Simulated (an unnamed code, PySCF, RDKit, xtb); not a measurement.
**CH9NO2Si2: ranking a sample of isomers**

Which of a sample of isomers of CH9NO2Si2 is the most stable in the gas at 298.15 K, and what are its properties? The sample is small against all isomers, and the most stable one of this formula need not be in it.

The funnel: GFN2-xTB relaxations, single points with a density functional, relaxations at B3LYP-D3(BJ)/def2-SVP, harmonic vibrations (at GFN2-xTB), and a last energy at a higher level. All values are calculated.

### 1 Possible bonding patterns

Isomers were taken from a list of plausible structures; this is a sample, not all of them. That gives 4 candidates.

Candidates are built by distance geometry, with a force field where one applies, in up to four conformers (letters a to d).

### 2 Search with GFN2-xTB

All 15 starts are relaxed the same way. One of them, c909d (taken from a list of positional isomers, embedded by distance geometry and MMFF94), in full:

Input file start.xyz:

```xyz
15
c909d
C      2.107093     1.850356    -0.031962
N     -0.656149     0.137281    -1.233049
O      1.623808     0.476267     0.202212
O      0.953260    -1.982759    -0.727894
Si     0.944319    -0.311226    -1.036485
Si    -1.579116     0.095739     0.167441
H      2.540574     2.180596     0.940707
H      1.301479     2.482866    -0.279175
H      2.891420     1.828435    -0.763602
H      1.668445    -0.068918    -2.251001
H      1.367187    -2.204345     0.120500
H     -1.054802    -0.479970    -1.928281
H     -1.167907     1.133643     1.102186
H     -2.994544     0.348500    -0.282230
H     -1.536667    -1.286138     0.778120
```

Started as:

```console
$ xtb start.xyz --gfn 2 --opt
```

The program printed (excerpt; [...] marks lines left out):

```text
* xtb version 6.7.1
[...]
          :  # basis functions                  45          :
[...]
          :  # electrons                        38          :
[...]
          :  Hamiltonian                  GFN2-xTB          :
[...]
          :  net charge                          0          :
          :  unpaired electrons                  0          :
[...]
   *** convergence criteria satisfied after 13 iterations ***
[...]
   *** GEOMETRY OPTIMIZATION CONVERGED AFTER 22 ITERATIONS ***
[...]
   *** convergence criteria satisfied after 3 iterations ***
[...]
         ::                     SUMMARY                     ::
         :::::::::::::::::::::::::::::::::::::::::::::::::::::
         :: total energy             -21.387416964091 Eh    ::
         :: gradient norm              0.000404515630 Eh/a0 ::
         :: HOMO-LUMO gap              5.550963148268 eV    ::
         ::.................................................::
         :: SCC energy               -21.576730251706 Eh    ::
         :: -> isotropic ES            0.084651067895 Eh    ::
         :: -> anisotropic ES          0.001728001594 Eh    ::
         :: -> anisotropic XC          0.001203599379 Eh    ::
         :: -> dispersion             -0.010671812843 Eh    ::
         :: repulsion energy           0.189313287615 Eh    ::
         :: add. restraining           0.000000000000 Eh    ::
         :: total charge              -0.000000000000 e     ::
         :::::::::::::::::::::::::::::::::::::::::::::::::::::
[...]
        19        2.0000           -0.3763557             -10.2412 (HOMO)
        20                         -0.1723615              -4.6902 (LUMO)
[...]
          | TOTAL ENERGY              -21.387416964091 Eh   |
          | GRADIENT NORM               0.000404515630 Eh/α |
          | HOMO-LUMO GAP               5.550963148268 eV   |
           -------------------------------------------------
[...]
```

### 3 What the search left

15 of the 15 relaxations converged. 15 distinct structures remain:

```tsv
label	start	SMILES after	spin	energy (kcal/mol)
c447b	drawn	CO[SiH2]N[SiH2]O	singlet	0.0
c447d	drawn	CO[SiH2]N[SiH2]O	singlet	0.8
c447c	drawn	CO[SiH2]N[SiH2]O	singlet	1.5
c447a	drawn	CO[SiH2]N[SiH2]O	singlet	1.8
c909d	drawn	CO[Si@@H](O)N[SiH3]	singlet	2.8
c909c	drawn	CO[Si@@H](O)N[SiH3]	singlet	3.6
c909a	drawn	CO[Si@@H](O)N[SiH3]	singlet	4.2
c909b	drawn	CO[Si@@H](O)N[SiH3]	singlet	4.2
c587a	drawn	CON([SiH3])[SiH2]O	singlet	61.2
c587c	drawn	CON([SiH3])[SiH2]O	singlet	61.3
c587b	drawn	CON([SiH3])[SiH2]O	singlet	61.6
c324d	drawn	CO[SiH2]N(O)[SiH3]	singlet	67.0
c324c	drawn	CO[SiH2]N(O)[SiH3]	singlet	67.7
c324a	drawn	CO[SiH2]N(O)[SiH3]	singlet	68.3
c324b	drawn	CO[SiH2]N(O)[SiH3]	singlet	68.4
```

### 4 Second filter: single points

A choice of the minima (the low ones first, few conformers of a pattern, up to a cap) and the lowest that fell apart get a single point at r2SCAN-D4/def2-SVP on the tight-binding geometry, and one at HF/STO-3G for comparison. The lowest singlets are also tried as triplets at the same geometry (label ending in t). Within 40 kcal/mol but not screened, among others: c447c, c447a, c909a, c909b. The first, c447b:

Input file input.yaml:

```yaml
crystal:
  periodic: [false, false, false]
  atoms:
    - {symbol: C, position_ang: [-2.420066, -2.645606, -0.726697]}
    - {symbol: "N", position_ang: [-0.184894, 0.463030, 0.232393]}
    - {symbol: O, position_ang: [-1.756240, -1.441462, -0.519045]}
    - {symbol: O, position_ang: [1.238932, 2.799895, 0.303626]}
    - {symbol: Si, position_ang: [-0.592601, -1.167742, 0.579675]}
    - {symbol: Si, position_ang: [0.868761, 1.468703, 1.158788]}
    - {symbol: H, position_ang: [-1.714761, -3.446405, -0.961919]}
    - {symbol: H, position_ang: [-3.107535, -2.515511, -1.563370]}
    - {symbol: H, position_ang: [-2.986562, -2.936601, 0.161541]}
    - {symbol: H, position_ang: [-1.098357, -1.362393, 1.944319]}
    - {symbol: H, position_ang: [0.568293, -2.035130, 0.360611]}
    - {symbol: H, position_ang: [-0.835203, 0.939427, -0.372768]}
    - {symbol: H, position_ang: [2.036571, 0.640578, 1.443138]}
    - {symbol: H, position_ang: [0.262700, 2.057852, 2.345569]}
    - {symbol: H, position_ang: [1.559310, 2.729811, -0.592098]}
basis:
  gaussian: {orbitals: def2-SVP}
hamiltonian: {xc: {name: r2SCAN}, dispersion: d4}
scf: {lower_state_search: "off"}
output: {orbitals: {seedname: orbitals}}
```

Started as:

```console
$ dft run input.yaml --threads 2 --pin off --max-ram 5220MiB --events-out events.jsonl --progress --plain --runs-dir runs
```

The program printed (excerpt; [...] marks lines left out):

```text
Warning: RAYON_NUM_THREADS=2 ignored (pool sized by the plan → 2); use --threads N
Functional definition: r2SCAN
  name "r2SCAN"
[...]
1530 factors; their error is unknown
[...]
mean field -22510.75886598 eV, -827.2551299845 hartree, gradient 3.7e-6 eV, S^2 0.000000; 0 other end points of the search recorded, 0 dependent functions left out
reference -22510.75887892 eV, -827.2551304601 hartree; 33, 33 occupied and 104, 104 virtual orbitals, 1530 factors
Total energy: -22510.84353241 eV, -827.2582414182 hartree
Checks for a lower state left out: stability, starts, cluster_reference, orbital_swaps, neighbouring_geometries, increment
```

Run time: 2.9 s. Hardware: 2 threads of Intel Xeon Platinum 8259CL at 2.50GHz (Skylake/Cascade Lake), shared host; peak memory 0.18 GiB.

Relative energies in kcal/mol, each column from its lowest structure that stays in one piece:

```tsv
label	SMILES	spin	GFN2-xTB	HF/STO-3G	r2SCAN-D4/def2-SVP
c909d	CO[Si@@H](O)N[SiH3]	singlet	2.8	0.0	0.0
c909c	CO[Si@@H](O)N[SiH3]	singlet	3.6	1.1	0.4
c447d	CO[SiH2]N[SiH2]O	singlet	0.8	7.6	6.3
c447b	CO[SiH2]N[SiH2]O	singlet	0.0	6.1	7.4
c909dt	CO[Si@@H](O)N[SiH3]	triplet	–	–	146.0
c447dt	CO[SiH2]N[SiH2]O	triplet	–	–	156.0
```

### 5 Third filter: density-functional geometries

3 candidates are relaxed at B3LYP-D3(BJ)/def2-SVP (chosen among the lowest in one piece, one conformer a pattern, with other spins of them). The first, c909d:

Input file input.yaml:

```yaml
crystal:
  periodic: [false, false, false]
  atoms:
    - {symbol: C, position_ang: [1.958569, 1.770179, 0.036641]}
    - {symbol: N, position_ang: [-0.609882, -0.040930, -1.142021]}
    - {symbol: O, position_ang: [1.889593, 0.378146, -0.029843]}
    - {symbol: O, position_ang: [1.284501, -2.028752, -0.638697]}
    - {symbol: Si, position_ang: [1.061598, -0.496602, -1.119222]}
    - {symbol: Si, position_ang: [-1.659328, 0.185303, 0.215845]}
    - {symbol: H, position_ang: [2.345611, 2.041456, 1.020057]}
    - {symbol: H, position_ang: [0.973428, 2.218200, -0.104035]}
    - {symbol: H, position_ang: [2.632434, 2.153710, -0.733589]}
    - {symbol: H, position_ang: [1.551471, -0.327360, -2.482580]}
    - {symbol: H, position_ang: [1.928891, -2.205400, 0.041728]}
    - {symbol: H, position_ang: [-1.084052, -0.280044, -1.997008]}
    - {symbol: H, position_ang: [-1.014067, 1.131394, 1.128428]}
    - {symbol: H, position_ang: [-2.881965, 0.755590, -0.357441]}
    - {symbol: H, position_ang: [-1.968401, -1.054564, 0.939224]}
basis:
  gaussian:
    orbitals: def2-SVP
hamiltonian:
  xc: {name: B3LYP}
  dispersion: d3bj
scf:
  lower_state_search: off
relax:
  f_tol: 0.006
```

Started as:

```console
$ dft run input.yaml --threads 2 --pin off --max-ram 5220MiB --events-out events.jsonl --progress --plain --runs-dir runs
```

The program printed (excerpt; [...] marks lines left out):

```text
Warning: RAYON_NUM_THREADS=2 ignored (pool sized by the plan → 2); use --threads N
[...]
Functional definition: B3LYP
  name "B3LYP"
[...]
1434 factors; integrals over basis functions are off by at most 4.8e-4 eV
[...]
mean field -22517.22514289 eV, -827.4927612779 hartree, gradient 6.1e-6 eV, S^2 0.000000; 0 other end points of the search recorded, 0 dependent functions left out
[...]
Atom 11 at    -0.922393     0.272264    -2.000943 Å, force     0.000491     0.000010     0.002993 eV/Å
Atom 12 at    -1.040762    -0.126459     1.498645 Å, force    -0.001093     0.000080    -0.002572 eV/Å
Atom 13 at    -2.671738     1.090049     0.157935 Å, force     0.001555    -0.003735    -0.000578 eV/Å
Atom 14 at    -2.626830    -1.318636     0.101694 Å, force     0.001700     0.002882    -0.000722 eV/Å
Dipole moment:     0.087430     0.310696    -0.115124 e Å
Checks for a lower state left out: stability, starts, cluster_reference, orbital_swaps, neighbouring_geometries, increment
```

Run time: 2.1 min. Hardware: 2 threads of Intel Xeon Platinum 8259CL at 2.50GHz (Skylake/Cascade Lake), shared host; peak memory 0.33 GiB.

Energy change by step (eV): 0.0000, -0.1079, -0.1272, -0.1287, -0.1317, -0.1331, -0.1360, -0.1264, -0.1298, -0.1388, -0.1417, -0.1443, -0.1490, -0.1528, -0.1588, -0.1655, -0.1694, -0.1726, -0.1754, -0.1764, -0.1770, -0.1772, -0.1773, -0.1774, -0.1774, -0.1775, -0.1775, -0.1776.

After the run. Bond lengths: C1–O3 1.408 Å, N2–Si5 1.726 Å, O3–Si5 1.664 Å, O4–Si5 1.658 Å, N2–Si6 1.750 Å, C1–H7 1.102 Å, C1–H8 1.106 Å, C1–H9 1.106 Å, Si5–H10 1.486 Å, O4–H11 0.965 Å, N2–H12 1.017 Å, Si6–H13 1.488 Å, Si6–H14 1.494 Å, Si6–H15 1.494 Å. Some angles: C1–O3–Si5 125.2°, N2–Si5–O3 112.9°, N2–Si5–O4 109.1°, O3–Si5–O4 104.0°, Si5–N2–Si6 126.3°, O3–C1–H7 109.0°, O3–C1–H8 111.8°, O3–C1–H9 111.7°, N2–Si5–H10 107.2°, O3–Si5–H10 110.8°.

### 6 After refinement

```tsv
label	spin	r2SCAN-D4/def2-SVP (kcal/mol)	B3LYP-D3(BJ)/def2-SVP, relaxed (kcal/mol)	time	note
c909d	singlet	0.0	0.0	2.1 min	
c447d	singlet	6.3	1.5	2.1 min	
c909dt	triplet	146.0	90.9	7.8 min	fell apart (CO[Si@@H](O)N[SiH2].[H])
```

c909d: Bond lengths: C1–O3 1.408 Å, N2–Si5 1.726 Å, O3–Si5 1.664 Å, O4–Si5 1.658 Å, N2–Si6 1.750 Å, C1–H7 1.102 Å, C1–H8 1.106 Å, C1–H9 1.106 Å, Si5–H10 1.486 Å, O4–H11 0.965 Å, N2–H12 1.017 Å, Si6–H13 1.488 Å, Si6–H14 1.494 Å, Si6–H15 1.494 Å. Some angles: C1–O3–Si5 125.2°, N2–Si5–O3 112.9°, N2–Si5–O4 109.1°, O3–Si5–O4 104.0°, Si5–N2–Si6 126.3°, O3–C1–H7 109.0°, O3–C1–H8 111.8°, O3–C1–H9 111.7°, N2–Si5–H10 107.2°, O3–Si5–H10 110.8°.

c447d: Bond lengths: C1–O3 1.411 Å, N2–Si5 1.741 Å, O3–Si5 1.672 Å, N2–Si6 1.742 Å, O4–Si6 1.674 Å, C1–H7 1.101 Å, C1–H8 1.105 Å, C1–H9 1.107 Å, Si5–H10 1.481 Å, Si5–H11 1.492 Å, N2–H12 1.018 Å, Si6–H13 1.482 Å, Si6–H14 1.490 Å, O4–H15 0.965 Å. Some angles: C1–O3–Si5 123.3°, N2–Si5–O3 111.0°, Si5–N2–Si6 124.8°, N2–Si6–O4 113.9°, O3–C1–H7 108.8°, O3–C1–H8 111.5°, O3–C1–H9 112.1°, N2–Si5–H10 111.5°, N2–Si5–H11 107.0°, O3–Si5–H10 103.7°.

c909dt: Bond lengths: C1–O3 1.409 Å, N2–Si5 1.738 Å, O3–Si5 1.658 Å, O4–Si5 1.658 Å, N2–Si6 1.763 Å, C1–H7 1.105 Å, C1–H8 1.101 Å, C1–H9 1.106 Å, Si5–H10 1.481 Å, O4–H11 0.967 Å, N2–H12 1.018 Å, Si6–H13 1.497 Å, Si6–H14 1.502 Å. Some angles: C1–O3–Si5 126.4°, N2–Si5–O3 101.7°, N2–Si5–O4 111.5°, O3–Si5–O4 114.7°, Si5–N2–Si6 127.2°, O3–C1–H7 111.5°, O3–C1–H8 108.7°, O3–C1–H9 112.1°, N2–Si5–H10 115.1°, O3–Si5–H10 110.4°.

### 7 Vibrations and thermal terms

The lowest few in one piece go on as finalists (c909dt drops out). In this search the thermal terms come from GFN2-xTB at its own nearest minimum. The first, c909d:

Input file start.xyz:

```xyz
15
c909d
C      2.077458     1.920954    -0.208787
N     -0.580177     0.021357    -1.076400
O      2.011230     0.521319    -0.069656
O      1.139427    -1.944296    -0.196397
Si     1.065532    -0.491144    -0.991080
Si    -1.769482    -0.099778     0.201627
H      2.553767     2.347542     0.688175
H      1.072930     2.370410    -0.314654
H      2.680373     2.216547    -1.088103
H      1.575467    -0.565339    -2.384428
H      1.843599    -2.014464     0.459859
H     -0.922393     0.272264    -2.000943
H     -1.040762    -0.126459     1.498645
H     -2.671738     1.090049     0.157935
H     -2.626830    -1.318636     0.101694
```

Started as:

```console
$ xtb start.xyz --gfn 2 --ohess tight
```

The program printed (excerpt; [...] marks lines left out):

```text
[...]
         ::                     SUMMARY                     ::
         :::::::::::::::::::::::::::::::::::::::::::::::::::::
         :: total energy             -21.387426345736 Eh    ::
         :: gradient norm              0.000362898503 Eh/a0 ::
         :: HOMO-LUMO gap              5.541247826481 eV    ::
         ::.................................................::
         :: SCC energy               -21.576839169458 Eh    ::
         :: -> isotropic ES            0.084635171039 Eh    ::
         :: -> anisotropic ES          0.001766434945 Eh    ::
         :: -> anisotropic XC          0.001205805269 Eh    ::
         :: -> dispersion             -0.010668746635 Eh    ::
         :: repulsion energy           0.189412823722 Eh    ::
         :: add. restraining           0.000000000000 Eh    ::
         :: total charge              -0.000000000000 e     ::
         :::::::::::::::::::::::::::::::::::::::::::::::::::::
[...]
          | TOTAL ENERGY              -21.387426345740 Eh   |
          | TOTAL ENTHALPY            -21.272589631072 Eh   |
          | TOTAL FREE ENERGY         -21.320160254830 Eh   |
          | GRADIENT NORM               0.000362891588 Eh/α |
[...]
```

### 8 Zero-point energy and free-energy terms

As xtb prints them, at 298.15 K, with its own treatment of low modes:

```tsv
label	SMILES	spin	lowest mode (cm⁻¹)	zero-point (kcal/mol)	G − E (kcal/mol)
c909d	CO[Si@@H](O)N[SiH3]	singlet	54	64.8	42.2
c447d	CO[SiH2]N[SiH2]O	singlet	40	65.3	43.3
```

### 9 Energies at the top level

Each finalist gets a single point at CCSD(T)/def2-SVP + MP2/def2-TZVPP - MP2/def2-SVP.

c909d, CCSD(T)/def2-SVP:

Input file input.yaml:

```yaml
crystal:
  periodic: [false, false, false]
  atoms:
    - {symbol: C, position_ang: [2.077458, 1.920954, -0.208787]}
    - {symbol: "N", position_ang: [-0.580177, 0.021357, -1.076400]}
    - {symbol: O, position_ang: [2.011230, 0.521319, -0.069656]}
    - {symbol: O, position_ang: [1.139427, -1.944296, -0.196397]}
    - {symbol: Si, position_ang: [1.065532, -0.491144, -0.991080]}
    - {symbol: Si, position_ang: [-1.769482, -0.099778, 0.201627]}
    - {symbol: H, position_ang: [2.553767, 2.347542, 0.688175]}
    - {symbol: H, position_ang: [1.072930, 2.370410, -0.314654]}
    - {symbol: H, position_ang: [2.680373, 2.216547, -1.088103]}
    - {symbol: H, position_ang: [1.575467, -0.565339, -2.384428]}
    - {symbol: H, position_ang: [1.843599, -2.014464, 0.459859]}
    - {symbol: H, position_ang: [-0.922393, 0.272264, -2.000943]}
    - {symbol: H, position_ang: [-1.040762, -0.126459, 1.498645]}
    - {symbol: H, position_ang: [-2.671738, 1.090049, 0.157935]}
    - {symbol: H, position_ang: [-2.626830, -1.318636, 0.101694]}
basis:
  gaussian:
    orbitals: def2-SVP
correlation:
  method: ccsd_t
  frozen_orbitals: {H: 0, C: 1, "N": 1, Si: 5, O: 1}
```

Started as:

```console
$ dft run input.yaml --threads 2 --pin off --max-ram 5220MiB --events-out events.jsonl --progress --plain --runs-dir runs
```

The program printed (excerpt; [...] marks lines left out):

```text
Warning: RAYON_NUM_THREADS=2 ignored (pool sized by the plan → 2); use --threads N
Functional definition: HF
  name "HF"
[...]
1342 factors; integrals over basis functions are off by at most 1.2e-3 eV
[...]
mean field -22447.07820715 eV, -824.9149089366 hartree, gradient 1.3e-6 eV, S^2 0.000000; 0 other end points of the search recorded, 0 dependent functions left out
14 core orbitals not correlated: weight in the atoms' cores, before any rotation towards them, 1.000 or more for the frozen orbitals, at most 0.000 for the correlated occupied ones
reference -22447.07820715 eV, -824.9149089366 hartree; 19, 19 occupied and 104, 104 virtual orbitals, 1342 factors
second order -23.83217926 eV of doubles, -0.00000000 eV of singles
cycle   1  -24.75886328 eV  change   -9.3e-1 eV  update   1.1e-1
[...]
cycle   9  -25.55242435 eV  change   -2.1e-6 eV  update   1.3e-5
perturbative correction -0.61309445 eV, -0.0225308056 hartree
Total energy: -22473.24372596 eV, -825.8764740172 hartree
```

Wall time 26 s (2 threads of Intel Xeon Platinum 8259CL at 2.50GHz (Skylake/Cascade Lake), shared host); peak memory 0.98 GiB.

### 10 c909d at MP2/def2-TZVPP

Input file input.yaml:

```yaml
crystal:
  periodic: [false, false, false]
  atoms:
    - symbol: C
      position_ang: [2.077458, 1.920954, -0.208787]
    - symbol: "N"
      position_ang: [-0.580177, 0.021357, -1.076400]
    - symbol: O
      position_ang: [2.011230, 0.521319, -0.069656]
    - symbol: O
      position_ang: [1.139427, -1.944296, -0.196397]
    - symbol: Si
      position_ang: [1.065532, -0.491144, -0.991080]
    - symbol: Si
      position_ang: [-1.769482, -0.099778, 0.201627]
    - symbol: H
      position_ang: [2.553767, 2.347542, 0.688175]
    - symbol: H
      position_ang: [1.072930, 2.370410, -0.314654]
    - symbol: H
      position_ang: [2.680373, 2.216547, -1.088103]
    - symbol: H
      position_ang: [1.575467, -0.565339, -2.384428]
    - symbol: H
      position_ang: [1.843599, -2.014464, 0.459859]
    - symbol: H
      position_ang: [-0.922393, 0.272264, -2.000943]
    - symbol: H
      position_ang: [-1.040762, -0.126459, 1.498645]
    - symbol: H
      position_ang: [-2.671738, 1.090049, 0.157935]
    - symbol: H
      position_ang: [-2.626830, -1.318636, 0.101694]
basis:
  gaussian:
    orbitals: def2-TZVPP
correlation:
  method: mp2
  frozen_orbitals: {H: 0, C: 1, "N": 1, Si: 5, O: 1}
```

Started as:

```console
$ dft run input.yaml --threads 2 --pin off --max-ram 5220MiB --events-out events.jsonl --progress --plain --runs-dir runs
```

The program printed (excerpt; [...] marks lines left out):

```text
Warning: RAYON_NUM_THREADS=2 ignored (pool sized by the plan → 2); use --threads N
[... 2 set-up lines as earlier in the session ...]
[...]
1958 factors; integrals over basis functions are off by at most 1.2e-3 eV
[...]
mean field -22461.25676779 eV, -825.4359614295 hartree, gradient 2.1e-6 eV, S^2 0.000000; 0 other end points of the search recorded, 0 dependent functions left out
14 core orbitals not correlated: weight in the atoms' cores, before any rotation towards them, 1.000 or more for the frozen orbitals, at most 0.000 for the correlated occupied ones
reference -22461.25676779 eV, -825.4359614295 hartree; 19, 19 occupied and 301, 301 virtual orbitals, 1958 factors
second order -30.19520527 eV of doubles, -0.00000000 eV of singles
Total energy: -22491.45197306 eV, -826.5456147561 hartree
```

Run time: 15 s. Hardware: 2 threads of Intel Xeon Platinum 8259CL at 2.50GHz (Skylake/Cascade Lake), shared host; peak memory 1.1 GiB.

### 11 c447d at CCSD(T)/def2-SVP

Input file input.yaml:

```yaml
crystal:
  periodic: [false, false, false]
  atoms:
    - {symbol: C, position_ang: [-1.522913, -0.350682, 1.768202]}
    - {symbol: "N", position_ang: [0.824473, 0.866208, -0.342040]}
    - {symbol: O, position_ang: [-1.484523, -0.569772, 0.374635]}
    - {symbol: O, position_ang: [-0.846097, 2.987877, 0.614142]}
    - {symbol: Si, position_ang: [-0.066043, -0.619988, -0.508573]}
    - {symbol: Si, position_ang: [0.165424, 2.456811, -0.609727]}
    - {symbol: H, position_ang: [-2.566604, -0.430617, 2.110684]}
    - {symbol: H, position_ang: [-1.144001, 0.653979, 2.031248]}
    - {symbol: H, position_ang: [-0.925783, -1.098848, 2.323786]}
    - {symbol: H, position_ang: [-0.526474, -0.823528, -1.901363]}
    - {symbol: H, position_ang: [0.826444, -1.717897, -0.035051]}
    - {symbol: H, position_ang: [1.653338, 0.823316, 0.247693]}
    - {symbol: H, position_ang: [1.278279, 3.434433, -0.644291]}
    - {symbol: H, position_ang: [-0.593903, 2.386274, -1.889337]}
    - {symbol: H, position_ang: [-1.718734, 2.576593, 0.643201]}
basis:
  gaussian:
    orbitals: def2-SVP
correlation:
  method: ccsd_t
  frozen_orbitals: {H: 0, C: 1, "N": 1, Si: 5, O: 1}
```

Started as:

```console
$ dft run input.yaml --threads 2 --pin off --max-ram 5220MiB --events-out events.jsonl --progress --plain --runs-dir runs
```

The program printed (excerpt; [...] marks lines left out):

```text
Warning: RAYON_NUM_THREADS=2 ignored (pool sized by the plan → 2); use --threads N
[... 2 set-up lines as earlier in the session ...]
[...]
1342 factors; integrals over basis functions are off by at most 1.4e-3 eV
[...]
mean field -22446.91776459 eV, -824.9090127812 hartree, gradient 3.0e-6 eV, S^2 0.000000; 0 other end points of the search recorded, 0 dependent functions left out
14 core orbitals not correlated: weight in the atoms' cores, before any rotation towards them, 1.000 or more for the frozen orbitals, at most 0.000 for the correlated occupied ones
reference -22446.91776459 eV, -824.9090127812 hartree; 19, 19 occupied and 104, 104 virtual orbitals, 1342 factors
second order -23.90981412 eV of doubles, -0.00000000 eV of singles
cycle   1  -24.80390848 eV  change   -8.9e-1 eV  update   1.1e-1
[...]
cycle   9  -25.60950211 eV  change   -8.6e-6 eV  update   1.7e-5
perturbative correction -0.62651006 eV, -0.0230238201 hartree
Total energy: -22473.15377676 eV, -825.8731684450 hartree
```

It took 27 s on 2 threads of Intel Xeon Platinum 8259CL at 2.50GHz (Skylake/Cascade Lake), shared host; peak memory 0.98 GiB.

(Continued in part 2 of 2.)
